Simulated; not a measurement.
# Sb5Ru3: one candidate of a structure search

Aim: relax a trial structure of Sb5Ru3 and see where it ends.

Program: an electronic-structure code. Level of theory: DFT PBE, scalar-relativistic, plane waves, PAW. These are calculated values, not measurements.

1 further run of the same task is left out (it didn't finish). Runs told in other sessions of the task aren't counted.

### Step 1. The system as given

It takes space group Pm-3m (No. 221, cubic). Conventional cell: a = 5.833 Å, b = 5.833 Å, c = 5.833 Å, α = 90.00°, β = 90.00°, γ = 90.00°. Around Sb (site symmetry 4/mmm) lie 2 Sb at 2.92 Å and 4 Ru at 2.92 Å. Around Sb (site symmetry m-3m) lie 6 Sb at 2.92 Å. Sb (site symmetry m-3m) has 6 Ru at 2.92 Å in its first shell of neighbours. Around Ru (site symmetry 4/mmm) lie 6 Sb at 2.92 Å.

As a file:

```
CELL_PARAMETERS angstrom
5.83322 0.00000 0.00000
0.00000 5.83322 0.00000
0.00000 0.00000 5.83322
ATOMIC_POSITIONS crystal
Sb 0.00000 0.50000 0.50000
Sb 0.50000 0.00000 0.50000
Sb 0.50000 0.50000 0.00000
Sb 0.50000 0.50000 0.50000
Sb 0.00000 0.00000 0.00000
Ru 0.50000 0.00000 0.00000
Ru 0.00000 0.50000 0.00000
Ru 0.00000 0.00000 0.50000
```

A structure generator made this guess: random cell by space group and Wyckoff sites (Pm-3m, No. 221). Its size is a rough estimate.

### Step 2. Probe: one point on a coarse mesh

input.yaml reads:

```yaml
crystal:
  lattice:
    - [5.83321554, 0.0, 0.0]
    - [0.0, 5.83321554, 0.0]
    - [0.0, 0.0, 5.83321554]
  atoms:
    - { symbol: Sb, position: [0.0, 0.5, 0.5] }
    - { symbol: Sb, position: [0.5, 0.0, 0.5] }
    - { symbol: Sb, position: [0.5, 0.5, 0.0] }
    - { symbol: Sb, position: [0.5, 0.5, 0.5] }
    - { symbol: Sb, position: [0.0, 0.0, 0.0] }
    - { symbol: Ru, position: [0.5, 0.0, 0.0] }
    - { symbol: Ru, position: [0.0, 0.5, 0.0] }
    - { symbol: Ru, position: [0.0, 0.0, 0.5] }
basis:
  ecutwfc: 420
kpoints:
  mp_grid: { grid: [4, 4, 4] }
hamiltonian:
  xc: pbe
scf:
  occupations: { method: gaussian, width: 0.1 }
  lower_state_search: "off"
output:
  forces: true
  stress: true
  eigenvalues: true
```

Run with:

```
> dft run input.yaml --threads 1 --pin off --max-ram 2560MiB --backend cpu --events-out ev --progress --plain --runs-dir out
```

Output, cut to the lines that bear on the results:

```text
Warning: RAYON_NUM_THREADS=1 ignored (pool sized by the plan → 1); use --threads N
[...]
Pseudopotentials: kind: paw
Pseudopotential: Sb, paw, valence charge 15, recommended cutoff 420 eV (normal), Sb.paw
Pseudopotential: Ru, paw, valence charge 16, recommended cutoff 420 eV (normal), Ru.paw
Functional definition: PBE
[...]
Crystal: 8 atoms, lattice volume = 198.483 Å³
Basis set: ecut = 420 eV, 3887 PW (Γ), exchange–correlation on 80×80×80 points (8 copies of the dense FFT grid, shifted against one another)
Bands: 74, of which v1, the nominal top of the filled ones, is band 62 counted from 1 (61 counted from 0)
Symmetry: 48 space group operations
Space group: Pm-3m (ITA 221), of the structure as read, at distance tolerance 5.8e-5 Å
[...]
Entropy (-TS):   -0.051253 eV (-6.407 meV/atom)
Fermi energy:    11.811029 eV
[...]
--- Forces (eV/Å), atoms counted from 1 ---
  atom   1  Sb     0.00000000    -0.00000000    -0.00000000
  atom   2  Sb     0.00000000    -0.00000000     0.00000000
  atom   3  Sb     0.00000000     0.00000000     0.00000000
  atom   4  Sb     0.00000000     0.00000000     0.00000000
  atom   5  Sb    -0.00000000     0.00000000    -0.00000000
  atom   6  Ru    -0.00000000    -0.00000000     0.00000000
  atom   7  Ru     0.00000000     0.00000000     0.00000000
  atom   8  Ru     0.00000000    -0.00000000     0.00000000
[...]
--- Stress (GPa, compression-positive) ---
      -10.206462       0.000000       0.000000
        0.000000     -10.206462       0.000000
        0.000000       0.000000     -10.206462
  P = ⅓ Tr σ = -10.2065 GPa (-102.065 kbar)
--- Band table (eV; the first three rows and the last of 10) ---
[...]
```

Wall time 6.2 s (1 thread of AMD EPYC 7B13 (Zen 3), shared host); peak memory 0.51 GiB.

Read-out: pressure -10.2 GPa, largest force 0.00 eV/Å, gap on this mesh none (metal). A cheap, loose relaxation comes first.

[end of part 1 of 4]
